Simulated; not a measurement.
# CH5FO2Si: two torsions

A grid of calculations on CH₅FO₂Si, SMILES OC(O)(F)[SiH3], to see where the energy is lowest and how it rises around there.

Method: RKS SPW92 (LDA)/def2-SVP; program: unnamed code.

### 1 The starting structure

SMILES `OC(O)(F)[SiH3]`, 10 atoms, charge 0, spin multiplicity 1.

Atoms are counted from 1 here; the program's logs count them from 0.

Bond lengths: O1–C2 1.382 Å, O1–H6 0.983 Å, C2–O3 1.403 Å, C2–F4 1.390 Å, C2–Si5 1.940 Å, O3–H7 0.976 Å, Si5–H8 1.500 Å, Si5–H9 1.500 Å, Si5–H10 1.505 Å. Angles: C2–O1–H6 106.7°, O1–C2–O3 112.4°, O1–C2–F4 110.1°, O1–C2–Si5 108.7°, O3–C2–F4 103.4°, O3–C2–Si5 113.9°, F4–C2–Si5 108.0°, C2–O3–H7 107.0°, C2–Si5–H8 107.8°, C2–Si5–H9 110.8°, C2–Si5–H10 108.1°, H8–Si5–H9 110.6°, H8–Si5–H10 109.4°, H9–Si5–H10 110.0°.

As a file:

```mol
CH5FO2Si
  3D, bonds by distance, orders not assigned

 10  9  0  0  0  0  0  0  0  0999 V2000
   -0.0041    1.4021   -0.8097 O   0  0
   -0.3231    0.0855   -0.5341 C   0  0
    0.2544   -0.8075   -1.4486 O   0  0
   -1.6877   -0.1211   -0.7004 F   0  0
    0.1195   -0.2885    1.3175 Si  0  0
   -0.2331    1.5558   -1.7533 H   0  0
    1.2214   -0.6844   -1.3952 H   0  0
   -0.3431   -1.6807    1.6280 H   0  0
   -0.5367    0.7018    2.2331 H   0  0
    1.6155   -0.2142    1.4656 H   0  0
  1  2  8  0
  1  6  8  0
  2  3  8  0
  2  4  8  0
  2  5  8  0
  3  7  8  0
  5  8  8  0
  5  9  8  0
  5 10  8  0
M  END
```

This geometry comes from a loose relaxation at PBE in a small basis, which is not shown.

### 3 The grid

The axes are (1) dihedral H6–O1–C2–Si5: 18 values from −180 to 160 °, periodic; (2) dihedral Si5–C2–O3–H7: 18 values from −180 to 160 °, periodic.

Nothing else is relaxed (all other coordinates rigid). Energies count from the relaxed molecule at the same level. Points are written as (first, second).

(The set-up runs are not shown.)

### 4 Grid point (−80°, 140°)

input.yaml reads:

```yaml
crystal:
  periodic: [false, false, false]
  atoms:
    - { symbol: O, position_ang: [-0.016726, 1.385363, -0.795918] }
    - { symbol: C, position_ang: [-0.332423, 0.085639, -0.530571] }
    - { symbol: O, position_ang: [0.39337, -0.424321, 0.529146] }
    - { symbol: F, position_ang: [0.024867, -0.711228, -1.582839] }
    - { symbol: Si, position_ang: [-2.232789, -0.039226, -0.28908] }
    - { symbol: H, position_ang: [-0.214791, 1.535255, -1.749583] }
    - { symbol: H, position_ang: [1.156997, -0.906095, 0.154286] }
    - { symbol: H, position_ang: [-2.582534, -1.48903, -0.112047] }
    - { symbol: H, position_ang: [-2.968301, 0.542127, -1.462435] }
    - { symbol: H, position_ang: [-2.58597, 0.714047, 0.967832] }
basis:
  gaussian: { orbitals: def2-SVP }
hamiltonian:
  xc: lda
output:
  forces: true
```

Launch:

```sh
$ dft run input.yaml --threads 1 --pin off --max-ram 2560MiB --backend cpu --events-out ev --progress --plain --runs-dir out
```

The session goes on with these runs: all other points of the grid.

**Question.** What will these runs give? Wanted: lowest point; highest computed point; largest force on an atom; dipole moment.

**Answer**, as computed:

| quantity | value |
| --- | --- |
| lowest point | (160°, 80°), −153 cm⁻¹ |
| highest computed point | (100°, −100°), 3999 cm⁻¹ above the lowest |
| largest force on an atom (eV/Å) | 0.07 at (−180°, −60°) to 1.81 at (−100°, −180°); 1.12 at the lowest point |
| dipole moment (D) | 0.69 at (−160°, 20°) to 3.68 at (20°, −20°); 1.40 at the lowest point |
| time for the whole task | 8.5 min on 1 thread, shared host |

In words: The lowest computed point is at (160°, 80°), −153 cm⁻¹ from the relaxed molecule at the same level. Higher local minima lie near (−180°, −60°) (165 cm⁻¹ above the lowest at that grid point); (−60°, −160°) (1001 cm⁻¹ above the lowest at that grid point). The highest computed point, (100°, −100°), lies 3999 cm⁻¹ above the lowest. On the interpolated surface the easiest way out of the lowest well to the well at (−180°, −60°) passes a barrier of about 890 cm⁻¹. Round the minimum the valley is somewhat tilted: raising dihedral H6–O1–C2–Si5 shifts the best value of dihedral Si5–C2–O3–H7 downwards (coupling k₁₂/√(k₁₁k₂₂) about 0.2).

Hardware for the timed run behind this: one thread of Intel Xeon Platinum 8375C (Ice Lake). The machine was shared, and the program was a development build.
